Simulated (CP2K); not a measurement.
**AlSbH3F (SMILES [F][AlH][SbH2]) at PM6**

What is the vertical singlet–triplet gap of AlSbH3F at PM6? 

The calculation is run with CP2K 2026.2.

4 further runs of the same task are left out: 1 that didn't finish, 3 set aside as unsound or not needed.

## 1. Starting point

AlSbH3F has 6 atoms, charge 0, and is taken as a singlet. As SMILES, `[F][AlH][SbH2]`. Geometry: relaxed at PBE0-D4/def2-TZVP. This is one conformer, not always the lowest.

Bond lengths: F1–Al2 1.653 Å, Al2–Sb3 2.636 Å, Al2–H4 1.582 Å, Sb3–H5 1.710 Å, Sb3–H6 1.709 Å. Angles: F1–Al2–Sb3 116.3°, F1–Al2–H4 116.4°, Sb3–Al2–H4 127.3°, Al2–Sb3–H5 88.3°, Al2–Sb3–H6 87.8°, H5–Sb3–H6 91.6°.

## 2. Energy and gradient at PM6

The input, molecule.xyz:

```xyz
6

F     -1.114600    -1.632400     1.262300
Al    -0.336100    -1.039300    -0.069800
Sb     1.279900     1.003700     0.334800
H     -0.594800    -1.800700    -1.431700
H      0.842100     1.592000    -1.209900
H     -0.034400     1.812900     1.068100
```

The input, gas.inp:

```
&GLOBAL
  PROJECT gas
  RUN_TYPE ENERGY_FORCE
  PRINT_LEVEL MEDIUM
&END

&FORCE_EVAL
  METHOD QS
  &DFT
    CHARGE 0
    MULTIPLICITY 1
    &QS
      METHOD PM6
      EPS_DEFAULT 1.0E-10
      &SE
        &COULOMB
          CUTOFF [angstrom] 50
          RC_RANGE [angstrom] 0
        &END
        &EXCHANGE
          CUTOFF [angstrom] 50
          RC_RANGE [angstrom] 0
        &END
      &END
    &END
    &POISSON
      PERIODIC NONE
      POISSON_SOLVER ANALYTIC
    &END
    &SCF
      SCF_GUESS ATOMIC
      EPS_SCF 1.0E-06
      MAX_SCF 50
      &OT ON
        MINIMIZER DIIS
        PRECONDITIONER FULL_SINGLE_INVERSE
      &END
      &OUTER_SCF
        EPS_SCF 1.0E-06
        MAX_SCF 8
      &END
    &END
    &PRINT
      &MOMENTS
        PERIODIC F
        REFERENCE COM
        MAX_MOMENT 1
      &END
      &MO_CUBES
        NLUMO 1
        NHOMO -1
        WRITE_CUBE F
      &END
      &HIRSHFELD OFF
      &END
    &END
  &END
  &SUBSYS
    &CELL
      ABC [angstrom] 10.4 11.6 10.7
      PERIODIC NONE
    &END
    &TOPOLOGY
      COORD_FILE_NAME molecule.xyz
      COORD_FILE_FORMAT XYZ
      &CENTER_COORDINATES
      &END
    &END
  &END
  &PRINT
    &FORCES ON
    &END
  &END
&END
```

Command:

```sh
$ OMP_NUM_THREADS=1 cp2k.psmp -i gas.inp > gas.out 2>&1
```

The log of the run:

```text
CP2K| version string:                                       CP2K version 2026.2
[...]
 GLOBAL| Method name                                                        CP2K
[...]
 GLOBAL| Run type                                                   ENERGY_FORCE
[...]
                             - Atoms:                                          6
[...]
                             - Spherical basis functions:                     25
[...]
 Number of electrons:                                                         18
[...]
     1 OT DIIS     0.80E-01    0.0     0.44477084       -21.5386904493 -2.15E+01
[...]
     8 OT DIIS     0.80E-01    0.0     0.00000048       -25.3469883449 -8.64E-11
  *** SCF run converged in     8 steps ***
  Core-core repulsion energy [eV]:                            576.59129264933586
  Core Hamiltonian energy [eV]:                             -1145.42368813864937
  Two-electron integral energy [eV]:                         -241.78846794460426
  Electronic energy [eV]:                                   -1266.31792211095149
  Total energy [eV]:                                         -689.72662946161563
  Atomic reference energy [eV]:                               687.26403654807359
  Heat of formation [kcal/mol]:                               -56.78874617259243
[...]
 SE_DIPOLE| Moment [Debye]         -0.77879815      -2.11250334       1.84966312
 SE_DIPOLE| Derivative [a.u.]       0.00000000       0.00000000       0.00000000
 *** WARNING in qs_scf_post_se.F:140 :: Printing of MO cube files not ***
 *** implemented for Semi-Empirical method.                           ***
 ENERGY| Total FORCE_EVAL ( QS ) energy [hartree]            -25.346988344939497
 FORCES| Atomic forces [hartree/bohr]
 FORCES|   Atom     x               y               z               |f|
 FORCES|      1 -3.81871625E-03 -2.65243092E-03  1.41434786E-03   4.85987278E-03
 FORCES|      2  2.68965220E-02  1.97655233E-02 -3.62517543E-03   3.35744055E-02
 FORCES|      3 -2.50536315E-02 -2.37541214E-02 -4.80998871E-03   3.48579794E-02
 FORCES|      4 -3.74630146E-03 -1.46752039E-03  5.38764699E-03   6.72421972E-03
 FORCES|      5  5.18172080E-03  2.97160119E-03 -6.43310436E-03   8.77869442E-03
 FORCES|      6  5.40406447E-04  5.13694828E-03  8.06627365E-03   9.57836350E-03
 FORCES| Sum     1.38777878E-17 -1.38777878E-17  2.49800181E-16
 FORCES| Total atomic force                                       2.50569983E-16
[...]
```

Run time: 1.2 s. Hardware: 1 thread of Intel Xeon 6975P-C (Granite Rapids), shared host; peak memory 0.19 GiB.

## 3. The triplet at the same level

molecule.xyz is that of step 2.

The input, calc.inp:

```
&GLOBAL
 PROJECT_NAME calc
 RUN_TYPE ENERGY_FORCE
 PRINT_LEVEL MEDIUM
&END GLOBAL

&FORCE_EVAL
 METHOD Quickstep
 &DFT
  MULTIPLICITY 3
  UNRESTRICTED_KOHN_SHAM T
  # Quickstep
  &QS
   METHOD PM6
   EPS_DEFAULT 1.0E-10
   &SE
    &COULOMB
     CUTOFF [angstrom] 50
     RC_RANGE [angstrom] 0
    &END COULOMB
    &EXCHANGE
     CUTOFF [angstrom] 50
     RC_RANGE [angstrom] 0
    &END EXCHANGE
   &END SE
  &END QS
  # no periodic images
  &POISSON
   PERIODIC NONE
   POISSON_SOLVER ANALYTIC
  &END POISSON
  &SCF
   SCF_GUESS ATOMIC
   EPS_SCF 1.0E-06
   MAX_SCF 50
   &OT
    MINIMIZER CG
    PRECONDITIONER FULL_SINGLE_INVERSE
   &END OT
   &OUTER_SCF
    EPS_SCF 1.0E-06
    MAX_SCF 5
   &END OUTER_SCF
  &END SCF
  # extra output
  &PRINT
   &MOMENTS
    PERIODIC F
    REFERENCE COM
    MAX_MOMENT 1
   &END MOMENTS
   &MO_CUBES
    NLUMO 1
    NHOMO -1
    WRITE_CUBE F
   &END MO_CUBES
   &HIRSHFELD OFF
   &END HIRSHFELD
  &END PRINT
 &END DFT
 # structure
 &SUBSYS
  &CELL
   ABC 10.4 11.6 10.7
   PERIODIC NONE
  &END CELL
  &TOPOLOGY
   COORD_FILE_NAME molecule.xyz
   COORD_FILE_FORMAT XYZ
   &CENTER_COORDINATES
   &END CENTER_COORDINATES
  &END TOPOLOGY
 &END SUBSYS
 &PRINT
  &FORCES ON
  &END FORCES
 &END PRINT
&END FORCE_EVAL
```

Command:

```sh
$ OMP_NUM_THREADS=1 cp2k.psmp calc.inp > calc.out
```

The log of the run:

```text
CP2K| version string:                                       CP2K version 2026.2
[...]
 GLOBAL| Method name                                                        CP2K
[...]
 GLOBAL| Run type                                                   ENERGY_FORCE
[...]
                             - Atoms:                                          6
[...]
                             - Spherical basis functions:                     25
[...]
 Number of electrons:                                                         10
[...]
     1 OT CG       0.80E-01    0.0     0.21386662       -21.7682121598 -2.18E+01
[...]
    23 OT CG       0.48E+00    0.0     0.00000088       -25.1989735754 -1.35E-10
  *** SCF run converged in    23 steps ***
  Core-core repulsion energy [eV]:                            576.59129264933586
  Core Hamiltonian energy [eV]:                             -1137.02605681594832
  Two-electron integral energy [eV]:                         -250.52835717131344
  Electronic energy [eV]:                                   -1262.29023540160506
  Total energy [eV]:                                         -685.69894275226920
  Atomic reference energy [eV]:                               687.26403654807359
  Heat of formation [kcal/mol]:                                36.09192319911197
[...]
 SE_DIPOLE| Moment [Debye]         -6.52266725      -6.22128230       0.58255277
 SE_DIPOLE| Derivative [a.u.]       0.00000000       0.00000000       0.00000000
 *** WARNING in qs_scf_post_se.F:140 :: Printing of MO cube files not ***
 *** implemented for Semi-Empirical method.                           ***
 ENERGY| Total FORCE_EVAL ( QS ) energy [hartree]            -25.198973575471229
 FORCES| Atomic forces [hartree/bohr]
 FORCES|   Atom     x               y               z               |f|
 FORCES|      1 -3.04703832E-04 -7.64695148E-03  1.97081267E-02   2.11418772E-02
 FORCES|      2 -8.22993150E-03  2.90280964E-03 -2.15455671E-02   2.32458499E-02
 FORCES|      3 -2.10691314E-02 -1.00016781E-02 -8.44552884E-03   2.48046129E-02
 FORCES|      4  1.05591009E-02 -5.28358622E-04  3.59231375E-03   1.11659524E-02
 FORCES|      5  1.44154899E-02  6.49896974E-03 -7.50232885E-03   1.75022254E-02
 FORCES|      6  4.62917599E-03  8.77520882E-03  1.41929843E-02   1.73168809E-02
 FORCES| Sum     2.01227923E-16  4.85722573E-17 -1.11022302E-16
 FORCES| Total atomic force                                       2.34899751E-16
[...]
```

Run time: 1.9 s. Hardware: 1 thread of Intel Xeon 6975P-C (Granite Rapids), shared host; peak memory 0.19 GiB.

## 4. Results

Level: PM6.

| quantity | value |
| --- | --- |
| singlet: total energy | -25.34699 Eh |
| singlet: dipole moment | 2.91 D |
| singlet: heat of formation at this unrelaxed shape | -56.8 kcal/mol |
| singlet: largest force on an atom | 1.792 eV/Å |
| triplet: total energy | -25.19897 Eh |
| triplet: dipole moment | 9.03 D |
| triplet: heat of formation at this unrelaxed shape | 36.1 kcal/mol |
| triplet: largest force on an atom | 1.276 eV/Å |
| vertical energy of the triplet above the singlet | 4.028 eV |

**Reading.** At this shape the triplet lies 4.03 eV (93 kcal/mol) above the singlet. The largest force (singlet) is 1.79 eV/Å: the shape isn't a stationary point for this species at this level.
